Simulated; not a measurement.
# Al2InAs3: further runs on a relaxed guess, part 3 of 3

Aim: for this structure of Al2InAs3, compute bands, density of states and charges, tighten the relaxation, test it by its phonons and get its elastic tensor.

DFT PBE, scalar-relativistic, plane waves, PAW. The steps go on from the part before.

### 7 Strained cells: the elastic tensor

Input file input.yaml:

```yaml
crystal:
  lattice:
    - [-2.0750402225, 2.0750402225, 8.8302851261]
    - [2.0750402225, -2.0750402225, 8.8302851261]
    - [2.0750402225, 2.0750402225, -8.8302851261]
  atoms:
    - { symbol: Al, position: [0.8293173313, 0.8293173313, 0.0] }
    - { symbol: Al, position: [0.1706826687, 0.1706826687, 0.0] }
    - { symbol: In, position: [0.5, 0.5, 0.0] }
    - { symbol: As, position: [0.4072876051, 0.9072876051, 0.5] }
    - { symbol: As, position: [0.0927123949, 0.5927123949, 0.5] }
    - { symbol: As, position: [0.75, 0.25, 0.5] }
basis:
  ecutwfc: 420
kpoints:
  mp_grid: { grid: [10, 10, 10] }
hamiltonian:
  xc: pbe
scf:
  occupations: { method: fixed }
output:
  forces: true
  stress: true
  eigenvalues: true
  polarization: {}
elastic:
  mode: relaxed_ion
  stencil: two_point
```

Launch:

```
$ dft run input.yaml --threads 4 --pin off --max-ram 8192MiB --backend cpu --events-out ev --progress --plain --runs-dir out
```

The log of the run:

```text
Warning: RAYON_NUM_THREADS=4 ignored (pool sized by the plan → 4); use --threads N
Engine: dft, aarch64-unknown-linux-gnu
Pseudopotentials: kind: paw
Pseudopotential: Al, paw, valence charge 3, recommended cutoff 420 eV (normal), Al.paw
Pseudopotential: In, paw, valence charge 13, recommended cutoff 420 eV (normal), In.paw
Pseudopotential: As, paw, valence charge 15, recommended cutoff 420 eV (normal), As.paw
Functional definition: PBE
  parameter kappa = 0.804
  parameter beta = 0.06672455060314922
  exchange = pbe_x(kappa = kappa, mu = beta*pi^2/3)
  correlation = pbe_c(beta = beta)
Crystal: 6 atoms, lattice volume = 152.085 Å³
Basis set: ecut = 420 eV, 2985 PW (Γ), exchange–correlation on 128×128×128 points (8 copies of the dense FFT grid, shifted against one another)
Bands: 39, of which v1, the nominal top of the filled ones, is band 32 counted from 1 (31 counted from 0)
Symmetry: 8 space group operations
Space group: I-4m2 (ITA 119), of the structure as read, at distance tolerance 5.3e-5 Å
k-points: 102 of 1000 (time reversal used)
Non-local potential: Al, projectors of the file, l = 0: 2, l = 1: 2, l = 2: 1
Non-local potential: In, projectors of the file, l = 0: 2, l = 1: 2, l = 2: 2, l = 3: 2
Non-local potential: As, projectors of the file, l = 0: 2, l = 1: 2, l = 2: 3, l = 3: 1
PAW form: soft (Blöchl's): semilocal exchange-correlation on the pseudo side does not see the compensation charge
PAW one-centre angular grid: Al, 110 points (default); XC on 64 Gauss nodes
PAW one-centre angular grid: In, 590 points (default); XC on 64 Gauss nodes
PAW one-centre angular grid: As, 590 points (default); XC on 64 Gauss nodes
Initial density: superposition of atomic densities (neutral atoms: chi_scale 0, normalization atom), corrected by the library's trained network
Initial wavefunctions: pseudopotential atomic-orbital guess
Functional: x = pbe(κ = 0.804, μ = 0.2195149727645171), c = pbe(β = 0.06672455060314922)
SCF iter   1: F=—  HF=-21243.613592 eV  |F-HF|=—  |Δ(HF+E_count)|=         —  Δρ=1.94e-3  dr2=1.12e-2  ethr=1.77e-3  ⟨swp⟩=4.9  Hψ=13606  notcnv=0  defer=479
preconditioner: auto → Resta (q_TF=auto, 2.362 Å⁻¹)  ε∞=3.5  [insulator: Δε(μ)=0.829 eV  Ē_g=11.081 eV  n_scr=42 (ndim 8)  ℏωp=17.6 eV  f_vac=0.035  ε∞_Penn≈3.5]
SCF iter   2: F=—  HF=-21243.609482 eV  |F-HF|=—  |Δ(HF+E_count)|=   4.11e-3  Δρ=1.00e-3  dr2=2.77e-3  ethr=1.75e-5  ⟨swp⟩=2.0  Hψ=6680  notcnv=0  defer=510
SCF iter   3: F=—  HF=-21243.609096 eV  |F-HF|=—  |Δ(HF+E_count)|=   3.86e-4  Δρ=3.66e-4  dr2=3.03e-4  ethr=4.33e-6  ⟨swp⟩=2.0  Hψ=5728  notcnv=0  defer=510
SCF iter   4: F=—  HF=-21243.609082 eV  |F-HF|=—  |Δ(HF+E_count)|=   1.42e-5  Δρ=1.39e-4  dr2=4.43e-5  ethr=4.74e-7  ⟨swp⟩=3.0  Hψ=7164  notcnv=0  defer=458
SCF iter   5: F=—  HF=-21243.609124 eV  |F-HF|=—  |Δ(HF+E_count)|=   4.19e-5  Δρ=4.50e-5  dr2=4.63e-6  ethr=6.93e-8  ⟨swp⟩=3.0  Hψ=7054  notcnv=0  defer=243
SCF iter   6: F=—  HF=-21243.609136 eV  |F-HF|=—  |Δ(HF+E_count)|=   1.25e-5  Δρ=1.91e-5  dr2=5.26e-7  ethr=7.24e-9  ⟨swp⟩=2.0  Hψ=7054  notcnv=0  defer=190
SCF iter   7: F=—  HF=-21243.609137 eV  |F-HF|=—  |Δ(HF+E_count)|=   6.48e-7  Δρ=4.56e-6  dr2=3.24e-8  ethr=8.21e-10  ⟨swp⟩=2.0  Hψ=7054  notcnv=0  defer=190
SCF iter   8: F=—  HF=-21243.609137 eV  |F-HF|=—  |Δ(HF+E_count)|=   7.98e-8  Δρ=1.39e-6  dr2=3.54e-9  ethr=5.06e-11  ⟨swp⟩=2.0  Hψ=7054  notcnv=0  defer=190
SCF iter   9: F=—  HF=-21243.609137 eV  |F-HF|=—  |Δ(HF+E_count)|=   6.98e-9  Δρ=3.66e-7  dr2=3.84e-10  ethr=5.53e-12  ⟨swp⟩=2.0  Hψ=6034  notcnv=0  defer=190
SCF iter  10: F=—  HF=-21243.609137 eV  |F-HF|=—  |Δ(HF+E_count)|=  1.78e-10  Δρ=1.71e-7  dr2=5.74e-11  ethr=6.00e-13 (applied; sched 1.00e-12)  ⟨swp⟩=2.0  Hψ=7054  notcnv=0  defer=190
SCF iter  11: F=—  HF=-21243.609137 eV  |F-HF|=—  |Δ(HF+E_count)|=  1.31e-10  Δρ=5.80e-8  dr2=8.42e-12  ethr=8.97e-14 (applied; sched 1.00e-12)  ⟨swp⟩=2.0  Hψ=6034  notcnv=0  defer=190
SCF iter  12: F=—  HF=-21243.609137 eV  |F-HF|=—  |Δ(HF+E_count)|=  1.09e-11  Δρ=1.06e-8  dr2=3.09e-13  ethr=1.32e-14 (applied; sched 1.00e-12)  ⟨swp⟩=2.5  Hψ=6929  notcnv=0  defer=190
SCF iter  13: F=-21243.609137 eV  HF=-21243.609137 eV  |F-HF|=1.09e-11  |Δ(HF+E_count)|=  3.64e-12  Δρ=4.44e-9  dr2=3.63e-14  ethr=1.00e-12  ⟨swp⟩=11.4  Hψ=18804  notcnv=0
SCF 1 converged in 13 iterations: F = -21243.609137 eV  dr2 = 3.63e-14
Crystal: 6 atoms, lattice volume = 151.781 Å³
Basis set: ecut = 420 eV, 2969 PW (Γ), exchange–correlation on 128×128×128 points (8 copies of the dense FFT grid, shifted against one another)
Symmetry: 4 space group operations
k-points: 171 of 1000 (time reversal used)
Initial density: handed on by an earlier stage of this run
Initial wavefunctions: pseudopotential atomic-orbital guess (no wavefunctions were taken with the density)
iter 1 solved again at ethr=1.01e-5 eV; its pass at ethr=3.10e-3 eV (dr2=6.45e-3 eV) is discarded
SCF iter   1: F=—  HF=-21243.612158 eV  |F-HF|=—  |Δ(HF+E_count)|=         —  Δρ=3.22e-3  dr2=7.45e-3  ethr=1.01e-5  ⟨swp⟩=2.2  Hψ=34049  notcnv=0  defer=855
preconditioner: auto → Resta (q_TF=auto, 2.363 Å⁻¹)  ε∞=3.5  [insulator: Δε(μ)=0.835 eV  Ē_g=11.066 eV  n_scr=42 (ndim 8)  ℏωp=17.6 eV  f_vac=0.029  ε∞_Penn≈3.5]
SCF iter   2: F=—  HF=-21243.609556 eV  |F-HF|=—  |Δ(HF+E_count)|=   2.60e-3  Δρ=1.55e-3  dr2=1.59e-3  ethr=1.01e-5  ⟨swp⟩=2.0  Hψ=9606  notcnv=0  defer=855
SCF iter   3: F=—  HF=-21243.608911 eV  |F-HF|=—  |Δ(HF+E_count)|=   6.45e-4  Δρ=2.72e-4  dr2=7.79e-5  ethr=2.48e-6  ⟨swp⟩=2.0  Hψ=12000  notcnv=0  defer=855
SCF iter   4: F=—  HF=-21243.608879 eV  |F-HF|=—  |Δ(HF+E_count)|=   3.18e-5  Δρ=5.53e-5  dr2=5.04e-6  ethr=1.22e-7  ⟨swp⟩=2.0  Hψ=11829  notcnv=0  defer=492
SCF iter   5: F=—  HF=-21243.608887 eV  |F-HF|=—  |Δ(HF+E_count)|=   7.74e-6  Δρ=2.22e-5  dr2=8.49e-7  ethr=7.87e-9  ⟨swp⟩=2.0  Hψ=11786  notcnv=0  defer=316
SCF iter   6: F=—  HF=-21243.608887 eV  |F-HF|=—  |Δ(HF+E_count)|=   2.01e-7  Δρ=5.24e-6  dr2=8.35e-8  ethr=1.33e-9  ⟨swp⟩=3.0  Hψ=11845  notcnv=0  defer=316
SCF iter   7: F=—  HF=-21243.608887 eV  |F-HF|=—  |Δ(HF+E_count)|=   5.34e-8  Δρ=1.71e-6  dr2=9.63e-9  ethr=1.30e-10  ⟨swp⟩=2.0  Hψ=8231  notcnv=0  defer=316
SCF iter   8: F=—  HF=-21243.608887 eV  |F-HF|=—  |Δ(HF+E_count)|=   8.09e-9  Δρ=3.88e-7  dr2=3.70e-10  ethr=1.51e-11  ⟨swp⟩=2.8  Hψ=11092  notcnv=0  defer=316
SCF iter   9: F=—  HF=-21243.608887 eV  |F-HF|=—  |Δ(HF+E_count)|=  4.33e-10  Δρ=1.56e-7  dr2=9.47e-11  ethr=5.79e-13 (applied; sched 1.00e-12)  ⟨swp⟩=2.0  Hψ=11829  notcnv=0  defer=316
SCF iter  10: F=—  HF=-21243.608887 eV  |F-HF|=—  |Δ(HF+E_count)|=  2.18e-11  Δρ=6.83e-8  dr2=8.22e-12  ethr=1.48e-13 (applied; sched 1.00e-12)  ⟨swp⟩=2.0  Hψ=11829  notcnv=0  defer=316
SCF iter  11: F=—  HF=-21243.608887 eV  |F-HF|=—  |Δ(HF+E_count)|=  1.46e-11  Δρ=2.11e-8  dr2=1.02e-12  ethr=1.28e-14 (applied; sched 1.00e-12)  ⟨swp⟩=2.0  Hψ=11798  notcnv=0  defer=316
SCF iter  12: F=-21243.608887 eV  HF=-21243.608887 eV  |F-HF|=7.28e-12  |Δ(HF+E_count)|=    0.00e0  Δρ=4.90e-9  dr2=5.96e-14  ethr=1.00e-12  ⟨swp⟩=3.0  Hψ=24097  notcnv=0
SCF 2 converged in 12 iterations: F = -21243.608887 eV  dr2 = 5.96e-14
relax step   1: F+E_penalty+E_count = -21243.60888735 eV  Δ(F+E_penalty+E_count) = +0.000e0 eV  max|allowed force component| = 1.599e-2 eV/Å  Δτ_max = 0.0000 Å  (12 SCF iters, accepted)
Initial wavefunctions: those handed on with the density
iter 1 solved again at ethr=1.34e-8 eV; its pass at ethr=3.10e-3 eV (dr2=8.59e-6 eV) is discarded
SCF iter   1: F=—  HF=-21243.608902 eV  |F-HF|=—  |Δ(HF+E_count)|=         —  Δρ=1.02e-4  dr2=8.75e-6  ethr=1.34e-8  ⟨swp⟩=2.2  Hψ=22182  notcnv=0  defer=456
preconditioner: auto → Resta (q_TF=auto, 2.363 Å⁻¹)  ε∞=3.5  [insulator: Δε(μ)=0.842 eV  Ē_g=11.089 eV  n_scr=42 (ndim 8)  ℏωp=17.6 eV  f_vac=0.029  ε∞_Penn≈3.5]
SCF iter   2: F=—  HF=-21243.608911 eV  |F-HF|=—  |Δ(HF+E_count)|=   8.73e-6  Δρ=4.71e-5  dr2=2.00e-6  ethr=1.34e-8  ⟨swp⟩=2.0  Hψ=7213  notcnv=0  defer=312
SCF iter   3: F=—  HF=-21243.608917 eV  |F-HF|=—  |Δ(HF+E_count)|=   5.96e-6  Δρ=9.54e-6  dr2=1.55e-7  ethr=3.13e-9  ⟨swp⟩=2.0  Hψ=7307  notcnv=0  defer=312
SCF iter   4: F=—  HF=-21243.608917 eV  |F-HF|=—  |Δ(HF+E_count)|=   1.70e-8  Δρ=1.67e-6  dr2=8.42e-9  ethr=2.41e-10  ⟨swp⟩=3.0  Hψ=11746  notcnv=0  defer=312
SCF iter   5: F=—  HF=-21243.608917 eV  |F-HF|=—  |Δ(HF+E_count)|=  5.20e-10  Δρ=8.87e-7  dr2=1.31e-9  ethr=1.32e-11  ⟨swp⟩=2.0  Hψ=11830  notcnv=0  defer=312
SCF iter   6: F=—  HF=-21243.608917 eV  |F-HF|=—  |Δ(HF+E_count)|=   1.13e-9  Δρ=2.59e-7  dr2=1.49e-10  ethr=2.05e-12  ⟨swp⟩=2.0  Hψ=11830  notcnv=0  defer=312
SCF iter   7: F=—  HF=-21243.608917 eV  |F-HF|=—  |Δ(HF+E_count)|=  2.07e-10  Δρ=4.92e-8  dr2=5.87e-12  ethr=2.33e-13 (applied; sched 1.00e-12)  ⟨swp⟩=2.0  Hψ=8513  notcnv=0  defer=312
SCF iter   8: F=—  HF=-21243.608917 eV  |F-HF|=—  |Δ(HF+E_count)|=  1.09e-11  Δρ=1.59e-8  dr2=1.10e-12  ethr=9.17e-15 (applied; sched 1.00e-12)  ⟨swp⟩=2.0  Hψ=11830  notcnv=0  defer=312
SCF iter   9: F=-21243.608917 eV  HF=-21243.608917 eV  |F-HF|=0.00e0  |Δ(HF+E_count)|=    0.00e0  Δρ=4.88e-9  dr2=5.40e-14  ethr=1.00e-12  ⟨swp⟩=3.0  Hψ=26104  notcnv=0
SCF 3 converged in 9 iterations: F = -21243.608917 eV  dr2 = 5.40e-14
relax step   2: F+E_penalty+E_count = -21243.60891676 eV  Δ(F+E_penalty+E_count) = -2.941e-5 eV  max|allowed force component| = 1.231e-2 eV/Å  Δτ_max = 0.0020 Å  (9 SCF iters, accepted)
SCF iter   1: F=—  HF=-21243.608908 eV  |F-HF|=—  |Δ(HF+E_count)|=         —  Δρ=5.69e-5  dr2=2.85e-6  ethr=4.23e-8  ⟨swp⟩=4.9  Hψ=15864  notcnv=0  defer=855
preconditioner: auto → Resta (q_TF=auto, 2.363 Å⁻¹)  ε∞=3.5  [insulator: Δε(μ)=0.843 eV  Ē_g=11.088 eV  n_scr=42 (ndim 8)  ℏωp=17.6 eV  f_vac=0.029  ε∞_Penn≈3.5]
SCF iter   2: F=—  HF=-21243.608923 eV  |F-HF|=—  |Δ(HF+E_count)|=   1.54e-5  Δρ=2.63e-5  dr2=7.23e-7  ethr=4.45e-9  ⟨swp⟩=2.0  Hψ=8892  notcnv=0  defer=311
SCF iter   3: F=—  HF=-21243.608923 eV  |F-HF|=—  |Δ(HF+E_count)|=   1.23e-7  Δρ=5.25e-6  dr2=5.25e-8  ethr=1.13e-9  ⟨swp⟩=2.1  Hψ=9052  notcnv=0  defer=311
SCF iter   4: F=—  HF=-21243.608923 eV  |F-HF|=—  |Δ(HF+E_count)|=   6.29e-9  Δρ=9.31e-7  dr2=1.47e-9  ethr=8.21e-11  ⟨swp⟩=2.0  Hψ=8230  notcnv=0  defer=311
SCF iter   5: F=—  HF=-21243.608923 eV  |F-HF|=—  |Δ(HF+E_count)|=   1.88e-9  Δρ=2.64e-7  dr2=3.02e-10  ethr=2.30e-12  ⟨swp⟩=2.0  Hψ=11830  notcnv=0  defer=311
SCF iter   6: F=—  HF=-21243.608923 eV  |F-HF|=—  |Δ(HF+E_count)|=  3.64e-12  Δρ=1.09e-7  dr2=3.18e-11  ethr=4.71e-13 (applied; sched 1.00e-12)  ⟨swp⟩=2.0  Hψ=11830  notcnv=0  defer=311
SCF iter   7: F=—  HF=-21243.608923 eV  |F-HF|=—  |Δ(HF+E_count)|=  3.64e-11  Δρ=3.32e-8  dr2=2.99e-12  ethr=4.96e-14 (applied; sched 1.00e-12)  ⟨swp⟩=2.0  Hψ=11830  notcnv=0  defer=311
SCF iter   8: F=—  HF=-21243.608923 eV  |F-HF|=—  |Δ(HF+E_count)|=  3.64e-12  Δρ=1.23e-8  dr2=5.04e-13  ethr=4.67e-15 (applied; sched 1.00e-12)  ⟨swp⟩=2.0  Hψ=11728  notcnv=0  defer=311
SCF iter   9: F=-21243.608923 eV  HF=-21243.608923 eV  |F-HF|=7.28e-12  |Δ(HF+E_count)|=  3.64e-12  Δρ=3.92e-9  dr2=4.46e-14  ethr=1.00e-12  ⟨swp⟩=4.1  Hψ=23505  notcnv=0
SCF 4 converged in 9 iterations: F = -21243.608923 eV  dr2 = 4.46e-14
relax step   3: F+E_penalty+E_count = -21243.60892327 eV  Δ(F+E_penalty+E_count) = -6.510e-6 eV  max|allowed force component| = 2.737e-3 eV/Å  Δτ_max = 0.0013 Å  (9 SCF iters, accepted)
[... from here on, the SCF cycles and remarks between the steps are left out ...]
relax step   4: F+E_penalty+E_count = -21243.60892429 eV  Δ(F+E_penalty+E_count) = -1.017e-6 eV  max|allowed force component| = 1.341e-4 eV/Å  Δτ_max = 0.0003 Å  (8 SCF iters, accepted)
relax step   5: F+E_penalty+E_count = -21243.60892429 eV  Δ(F+E_penalty+E_count) = -2.598e-9 eV  max|allowed force component| = 9.709e-6 eV/Å  Δτ_max = 0.0000 Å  (6 SCF iters, accepted)
relax step   1: F+E_penalty+E_count = -21243.60888804 eV  Δ(F+E_penalty+E_count) = +0.000e0 eV  max|allowed force component| = 1.567e-2 eV/Å  Δτ_max = 0.0000 Å  (12 SCF iters, accepted)
relax step   2: F+E_penalty+E_count = -21243.60891628 eV  Δ(F+E_penalty+E_count) = -2.824e-5 eV  max|allowed force component| = 1.229e-2 eV/Å  Δτ_max = 0.0020 Å  (9 SCF iters, accepted)
relax step   3: F+E_penalty+E_count = -21243.60892280 eV  Δ(F+E_penalty+E_count) = -6.520e-6 eV  max|allowed force component| = 2.693e-3 eV/Å  Δτ_max = 0.0013 Å  (9 SCF iters, accepted)
relax step   4: F+E_penalty+E_count = -21243.60892380 eV  Δ(F+E_penalty+E_count) = -9.965e-7 eV  max|allowed force component| = 1.375e-4 eV/Å  Δτ_max = 0.0003 Å  (8 SCF iters, accepted)
relax step   5: F+E_penalty+E_count = -21243.60892380 eV  Δ(F+E_penalty+E_count) = -2.728e-9 eV  max|allowed force component| = 9.595e-6 eV/Å  Δτ_max = 0.0000 Å  (6 SCF iters, accepted)
relax step   1: F+E_penalty+E_count = -21243.60896569 eV  Δ(F+E_penalty+E_count) = +0.000e0 eV  max|allowed force component| = 3.004e-3 eV/Å  Δτ_max = 0.0000 Å  (12 SCF iters, accepted)
relax step   2: F+E_penalty+E_count = -21243.60896614 eV  Δ(F+E_penalty+E_count) = -4.462e-7 eV  max|allowed force component| = 1.949e-3 eV/Å  Δτ_max = 0.0006 Å  (8 SCF iters, accepted)
relax step   3: F+E_penalty+E_count = -21243.60896677 eV  Δ(F+E_penalty+E_count) = -6.394e-7 eV  max|allowed force component| = 9.963e-5 eV/Å  Δτ_max = 0.0003 Å  (8 SCF iters, accepted)
relax step   4: F+E_penalty+E_count = -21243.60896678 eV  Δ(F+E_penalty+E_count) = -8.113e-10 eV  max|allowed force component| = 2.178e-5 eV/Å  Δτ_max = 0.0000 Å  (6 SCF iters, accepted)
relax step   1: F+E_penalty+E_count = -21243.60896494 eV  Δ(F+E_penalty+E_count) = +0.000e0 eV  max|allowed force component| = 2.952e-3 eV/Å  Δτ_max = 0.0000 Å  (12 SCF iters, accepted)
relax step   2: F+E_penalty+E_count = -21243.60896537 eV  Δ(F+E_penalty+E_count) = -4.214e-7 eV  max|allowed force component| = 1.944e-3 eV/Å  Δτ_max = 0.0006 Å  (8 SCF iters, accepted)
relax step   3: F+E_penalty+E_count = -21243.60896601 eV  Δ(F+E_penalty+E_count) = -6.410e-7 eV  max|allowed force component| = 9.758e-5 eV/Å  Δτ_max = 0.0003 Å  (8 SCF iters, accepted)
relax step   4: F+E_penalty+E_count = -21243.60896601 eV  Δ(F+E_penalty+E_count) = -7.385e-10 eV  max|allowed force component| = 3.016e-5 eV/Å  Δτ_max = 0.0000 Å  (6 SCF iters, accepted)
relax step   1: F+E_penalty+E_count = -21243.60901868 eV  Δ(F+E_penalty+E_count) = +0.000e0 eV  max|allowed force component| = 1.490e-2 eV/Å  Δτ_max = 0.0000 Å  (11 SCF iters, accepted)
relax step   2: F+E_penalty+E_count = -21243.60904972 eV  Δ(F+E_penalty+E_count) = -3.104e-5 eV  max|allowed force component| = 8.422e-3 eV/Å  Δτ_max = 0.0023 Å  (9 SCF iters, accepted)
relax step   3: F+E_penalty+E_count = -21243.60905483 eV  Δ(F+E_penalty+E_count) = -5.112e-6 eV  max|allowed force component| = 5.309e-4 eV/Å  Δτ_max = 0.0008 Å  (8 SCF iters, accepted)
relax step   4: F+E_penalty+E_count = -21243.60905495 eV  Δ(F+E_penalty+E_count) = -1.146e-7 eV  max|allowed force component| = 2.517e-4 eV/Å  Δτ_max = 0.0002 Å  (7 SCF iters, accepted)
relax step   5: F+E_penalty+E_count = -21243.60905497 eV  Δ(F+E_penalty+E_count) = -1.758e-8 eV  max|allowed force component| = 2.889e-5 eV/Å  Δτ_max = 0.0001 Å  (7 SCF iters, accepted)
relax step   1: F+E_penalty+E_count = -21243.60901868 eV  Δ(F+E_penalty+E_count) = +0.000e0 eV  max|allowed force component| = 1.490e-2 eV/Å  Δτ_max = 0.0000 Å  (11 SCF iters, accepted)
relax step   2: F+E_penalty+E_count = -21243.60904972 eV  Δ(F+E_penalty+E_count) = -3.104e-5 eV  max|allowed force component| = 8.422e-3 eV/Å  Δτ_max = 0.0023 Å  (9 SCF iters, accepted)
relax step   3: F+E_penalty+E_count = -21243.60905483 eV  Δ(F+E_penalty+E_count) = -5.112e-6 eV  max|allowed force component| = 5.309e-4 eV/Å  Δτ_max = 0.0008 Å  (8 SCF iters, accepted)
SCF iter   1: F=—  HF=-21243.609045 eV  |F-HF|=—  |Δ(HF+E_count)|=         —  Δρ=9.51e-6  dr2=7.14e-8  ethr=1.74e-9  ⟨swp⟩=4.2  Hψ=35250  notcnv=0  defer=511
SCF iter   2: F=—  HF=-21243.609055 eV  |F-HF|=—  |Δ(HF+E_count)|=   1.02e-5  Δρ=4.83e-6  dr2=1.98e-8  ethr=1.11e-10  ⟨swp⟩=2.0  Hψ=17891  notcnv=0  defer=511
SCF iter   3: F=—  HF=-21243.609055 eV  |F-HF|=—  |Δ(HF+E_count)|=   1.92e-9  Δρ=6.22e-7  dr2=4.91e-10  ethr=3.09e-11  ⟨swp⟩=2.2  Hψ=12957  notcnv=0  defer=511
SCF iter   4: F=—  HF=-21243.609055 eV  |F-HF|=—  |Δ(HF+E_count)|=  5.09e-11  Δρ=1.20e-7  dr2=1.86e-11  ethr=7.66e-13 (applied; sched 1.00e-12)  ⟨swp⟩=2.0  Hψ=19377  notcnv=0  defer=511
SCF iter   5: F=—  HF=-21243.609055 eV  |F-HF|=—  |Δ(HF+E_count)|=  3.64e-12  Δρ=5.43e-8  dr2=3.55e-12  ethr=2.90e-14 (applied; sched 1.00e-12)  ⟨swp⟩=2.0  Hψ=19518  notcnv=0  defer=511
SCF iter   6: F=—  HF=-21243.609055 eV  |F-HF|=—  |Δ(HF+E_count)|=  3.64e-12  Δρ=2.11e-8  dr2=7.36e-13  ethr=5.54e-15 (applied; sched 1.00e-12)  ⟨swp⟩=2.0  Hψ=19518  notcnv=0  defer=511
SCF iter   7: F=-21243.609055 eV  HF=-21243.609055 eV  |F-HF|=7.28e-12  |Δ(HF+E_count)|=  3.64e-12  Δρ=5.37e-9  dr2=7.45e-14  ethr=1.00e-12  ⟨swp⟩=3.0  Hψ=37862  notcnv=0
SCF 33 converged in 7 iterations: F = -21243.609055 eV  dr2 = 7.45e-14
relax step   4: F+E_penalty+E_count = -21243.60905495 eV  Δ(F+E_penalty+E_count) = -1.146e-7 eV  max|allowed force component| = 2.517e-4 eV/Å  Δτ_max = 0.0002 Å  (7 SCF iters, accepted)
SCF iter   1: F=—  HF=-21243.609045 eV  |F-HF|=—  |Δ(HF+E_count)|=         —  Δρ=4.33e-6  dr2=1.60e-8  ethr=2.32e-10  ⟨swp⟩=5.0  Hψ=48541  notcnv=0  defer=521
Step cancelled. What follows is not a result of the run: it is the report of the last solve that finished, which converged after 7 SCF iterations.
Free energy (F): -21243.609055 eV
Harris-Foulkes:  -21243.609055 eV  (|F-HF|=7.28e-12)
Internal energy: -21243.609055 eV  (E = F + TS)
E sigma→0 (E₀):  -21243.609055 eV
Fermi energy:    6.512673 eV
--- Per-component energies (eV) ---
  E_band       = -874.910628
  E_kinetic    = 596.909608
  E_local      = -7822.486701  (includes V_loc(G=0)·N_el)
  E_nonlocal   = -1623.511573
  E_hartree    = 3992.423505
  E_xc         = -531.100559
  E_vxc        = -393.356821  (∫ρ·V_xc dr)
  E_paw        = -10596.816992  (= ΣΔE_a)
  E_vpaw       = 382.687802  (= ΣTr[D̂ρ^β])
  E_aug_tail   = 0.000048  (compensation charges beyond the density's cutoff)
  E_ewald      = -5259.026392
  E_smearing   = -0.000000  (= −TS)
  E_closure    = 0.000000  (closes the sum)
  Σ components = -21243.609055   (vs F -21243.609055, Δ=0.00e0)
--- Forces (eV/Å), atoms counted from 1 ---
  atom   1  Al     0.00000000     0.00011988     0.00000584
  atom   2  Al     0.00000000     0.00025166     0.00000018
  atom   3  In     0.00000000    -0.00007951    -0.00000386
  atom   4  As    -0.00000000    -0.00006498     0.00000101
  atom   5  As    -0.00000000    -0.00012900    -0.00000210
  atom   6  As     0.00000000    -0.00009810    -0.00000107
  max |Σ_I F_I| component: 4.65e-8 eV/Å
End of that report.
Error: SIGTERM received: cancelled by the caller after 1 completed SCF iterations
```

It took 21 min on 4 threads of Arm Neoverse V2, shared host.

The run hit its time limit, so its numbers aren't used.

### 8 Summary of results

This closing draws on all 3 parts.

```
     quantity                                    value
          gap              0.84 eV, direct on the path
Bader charges  Al +1.92, In +0.75, As -1.91 to -1.34 e
```

The gap is 0.84 eV, with the valence top at Γ and the conduction bottom at Γ on the path. Of the projected weight, the top eV of the valence band is As 4p (80 %), and the lowest eV of the conduction band Al 3p (32 %) and As 4s (19 %). The charge transfer is moderate (1.9 e by Bader), and the ELF peak of 0.92 on the Al–As line shows directed, polar covalent bonding.

Spin-orbit coupling is left out, though the cell holds In; it can move the gap.
